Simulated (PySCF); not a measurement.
**IrSe₂⁺: relaxation and vibrations of the triplet**

Where does triplet IrSe₂⁺ go from a bent start, is the end point a minimum, and what are its modes, charges and moments?

Method: PBE0, basis Ir def2-SVP with ECP60, Se def2-SVP, scalar-relativistic core potentials, no spin–orbit coupling, density fitting; program: PySCF 2.14.0.

### Step 1. Where the work starts

3 atoms, charge 1, spin multiplicity 3.

Bond lengths: Ir1–Se2 2.176 Å, Ir1–Se3 2.176 Å. Angles: Se2–Ir1–Se3 110.0°.

```xyz
3
charge 1 multiplicity 3
Ir    0.0000    0.0000   -0.5654
Se    1.7821    0.0000    0.6825
Se   -1.7821    0.0000    0.6825
```

### Step 2. Bent start, triplet: relaxation

The steps below are one call of a driver around PySCF. For each, scf.py gives the equivalent set-up of the SCF; relaxations use the driver's own optimiser. Before each start the driver seeks the lowest SCF state from one or more starting densities and follows internal instabilities, so scf.py alone need not reach the same state.

The program finds C2v symmetry in the start, which this walk keeps. Threshold on the gradient: 0.0003 Eh/bohr, with a further test on the energy change.

File scf.py:

```python
from pyscf import gto, scf, dft
mol = gto.M(atom='''
Ir     0.000000     0.000000    -0.565357
Se     1.782100    -0.000000     0.682543
Se    -1.782100     0.000000     0.682543''',
    basis={'Ir': 'def2-SVP', 'Se': 'def2-SVP'},
    ecp={'Ir': 'def2-SVP'},
    charge=1, spin=2)
mf = dft.UKS(mol, xc='PBE0')
mf.grids.atom_grid = (50, 194)
aux = {'Ir': 'def2-universal-JKFIT', 'Se': 'def2-universal-JKFIT'}
mf = mf.density_fit(auxbasis=aux)
mf.kernel()
```

The optimiser's trace:

| step | energy (Eh) | change (kJ/mol) | largest symmetric gradient (Eh/bohr) |
| --- | --- | --- | --- |
| 0 | -4905.985369 | 0.00 | 0.00228 |
| 1 | -4905.985476 | -0.28 | 0.00133 |
| 2 | -4905.985538 | -0.44 | 0.00010 |
| 3 | -4905.985538 | -0.44 | 0.00001 |

The walk needed 12 s of wall time on 4 threads, shared host.

Geometry (Å) and forces (eV/Å) at some steps:

```
step 0
Ir   0.000   0.000  -0.565   0.000   0.000   0.085
Se   1.782   0.000   0.683   0.117   0.000  -0.043
Se  -1.782   0.000   0.683  -0.117   0.000  -0.043
step 1
Ir   0.000   0.000  -0.555   0.001   0.000   0.062
Se   1.793   0.000   0.678   0.068   0.000  -0.031
Se  -1.793   0.000   0.678  -0.069   0.000  -0.031
step 2
Ir   0.000   0.000  -0.538   0.000   0.000   0.005
Se   1.813   0.000   0.669  -0.004   0.000  -0.003
Se  -1.813   0.000   0.669   0.004   0.000  -0.003
step 3
Ir   0.000   0.000  -0.538   0.000   0.000   0.000
Se   1.812   0.000   0.669   0.000   0.000   0.000
Se  -1.812   0.000   0.669   0.000   0.000   0.000
```

End point (C2v, 3 steps, 0.4 kJ/mol gained): Ir–Se 2.178 Å (×2); Se–Ir–Se 112.7°.

### Step 3. Hessian and properties

On the finer grid the gradient is checked again; gradients at displacements of ±0.01 bohr then give force constants and infrared intensities.

scf.py: that of step 2 with these lines changed.

```diff
@@ -3,3 +3,3 @@
-Ir     0.000000     0.000000    -0.565357
-Se     1.782100    -0.000000     0.682543
-Se    -1.782100     0.000000     0.682543''',
+Ir     0.000000     0.000000    -0.549307
+Se     1.809741    -0.000000     0.661425
+Se    -1.809741     0.000000     0.661425''',
@@ -10 +10 @@
-mf.grids.atom_grid = (50, 194)
+mf.grids.atom_grid = (75, 302)
```

This SCF starts from the last density.

Log of the central SCF (cycles and frontier levels):

```text
init E= -4905.98553038587
[... the frontier-level lines of each cycle are left out ...]
cycle= 1 E= -4905.98553032916  delta_E= 5.67e-08  |g|= 0.000297  |ddm|= 0.000493
cycle= 2 E= -4905.98552952101  delta_E= 8.08e-07  |g|= 0.00113  |ddm|= 0.00184
cycle= 3 E= -4905.98553038748  delta_E= -8.66e-07  |g|= 7.86e-05  |ddm|= 0.00144
cycle= 4 E= -4905.98553039054  delta_E= -3.06e-09  |g|= 3.39e-06  |ddm|= 6.68e-05
cycle= 5 E= -4905.98553039064  delta_E= -1.04e-10  |g|= 2.14e-06  |ddm|= 4.01e-05
cycle= 6 E= -4905.98553039067  delta_E= -2.82e-11  |g|= 5.28e-07  |ddm|= 2.59e-05
Extra cycle  E= -4905.98553039065  delta_E= 2.36e-11  |g|= 6.86e-07  |ddm|= 2.65e-06
converged SCF energy = -4905.98553039065  <S^2> = 2.0485616  2S+1 = 3.0322016
```

The whole step took 40 s.

Geometry: C2v; Ir–Se 2.177 Å (×2); Se–Ir–Se 112.4°.

Modes, for the most abundant isotopes:

| symmetry | ω (cm⁻¹) | IR (km/mol) | μ (u) | type |
| --- | --- | --- | --- | --- |
| a1 | 100 | 0.0 | 93.10 | bend |
| b2 | 317 | 8.0 | 101.57 | stretch |
| a1 | 353 | 0.0 | 91.21 | stretch |

No imaginary mode, so this is a minimum.

Properties at this point:

```
Dipole moment about the centre of mass                          : 0.32 D
Highest occupied level                                          : -12.76 eV
Lowest empty level                                              : -10.58 eV
Rotational constants                                            : 0.1315, 0.0322, 0.02587 cm⁻¹
Zero-point energy                                               : 4.6 kJ/mol
Principal polarisabilities                                      : 44.6, 59.0, 132.3 bohr³
Principal traceless quadrupole moments about the centre of mass : -10.15, -3.41, 13.56 D Å
Entropy at 298.15 K and 1 bar (electronic part: spin only)      : 331.9 J/(mol K)
Heat capacity Cp at 298.15 K                                    : 54.8 J/(mol K)
Enthalpy at 298.15 K above 0 K                                  : 13.83 kJ/mol
Rotational symmetry number                                      : 2
Spin squared ⟨S²⟩                                               : 2.049
```

Charges (e) and bond orders:

```csv
atom,Mulliken,Löwdin,polar tensor,spin (Mulliken),Mayer order to Ir1
Ir1,0.48,-0.20,0.78,0.78,–
"Se2,3",0.26,0.60,0.11,0.61,2.00
```

Mulliken populations on Ir1 (outside its core potential): s 2.77, p 6.17, d 7.56, f 0.02.

### Step 4. Outcome

| quantity | value |
| --- | --- |
| minimum | triplet, C2v |
| geometry | Ir–Se 2.177 Å (×2); Se–Ir–Se 112.4° |
| wavenumbers (cm⁻¹) | 100 (a1), 317 (b2), 353 (a1) |
| dipole moment (centre of mass) | 0.32 D |
| highest occupied, lowest empty level (either spin) | -12.76, -10.58 eV |
| polar-tensor charge of Ir1 | +0.78 e |
| zero-point energy | 4.6 kJ/mol |
| entropy at 298.15 K | 331.9 J/(mol K) |
| ⟨S²⟩ | 2.049 |

The bent start keeps its C2v symmetry and ends in a minimum. In the infrared the band at 317 cm⁻¹ (b2, stretch) leads. Only this shape and spin were tried, so other structures or states may lie lower. One determinant may miss the lowest occupation of an open d or f shell. With an element this heavy the missing spin–orbit coupling can shift these numbers.

The search up to here took 66 s.
